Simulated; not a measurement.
## GeO: vertical spin-state energies

Computed with an electronic-structure code through its Python package.

`spin_geo.py`:
```python
# -*- coding: utf-8 -*-
"""Gap between spin states of GeO at one geometry."""

import dft as az

BASIS_SET = "def2-SVPD"
FUNCTIONAL = "CAM-B3LYP"

GEOMETRY = """
Ge    0.00000    0.00000    0.00000
O     0.00000    0.00000    1.76000
"""

molecule = az.Crystal.molecule()
for line in GEOMETRY.strip().splitlines():
    symbol, *xyz = line.split()
    molecule = molecule.atom(symbol, [float(v) for v in xyz])

model = (
    molecule.calculation()
    .basis(gaussian=BASIS_SET)
    .functional(FUNCTIONAL)
)
found = {}
for unpaired in [0, 2]:
    summary = model.spin("collinear", total=unpaired).run().report
    s = unpaired / 2
    found[unpaired] = summary["free_energy_ev"]
    print(f"2S+1 = {unpaired + 1}: E = {found[unpaired]:.5f} eV, <S^2> = {abs(summary['mean_field']['state']['spin_squared']):.3f} (pure state {s * (s + 1):.2f})")
lowest = min(found, key=found.get)
for unpaired, e in found.items():
    print(f"multiplicity {unpaired + 1}: {(e - found[lowest]):.3f} eV above the lowest")
```

`python spin_geo.py` gives:
```text
2S+1 = 1: E = -58558.84394 eV, <S^2> = 0.000 (pure state 0.00)
2S+1 = 3: E = -58555.87261 eV, <S^2> = 2.008 (pure state 2.00)
multiplicity 1: 0.000 eV above the lowest
multiplicity 3: 2.971 eV above the lowest
```

In order: multiplicity 1 (+0.00 eV) and multiplicity 3 (+2.97 eV), all at the one geometry.

Notes:
- Total energies depend on the basis set; only differences at equal settings carry meaning.
- The geometry is a force-field or estimated start, not a minimum of this method, and the basis set is short of its limit. All parts are taken at fixed geometry, without zero-point energy.
- Finished in 11 s on 1 thread of Arm Neoverse V2, with other jobs on the host, peak memory 0.22 GiB.
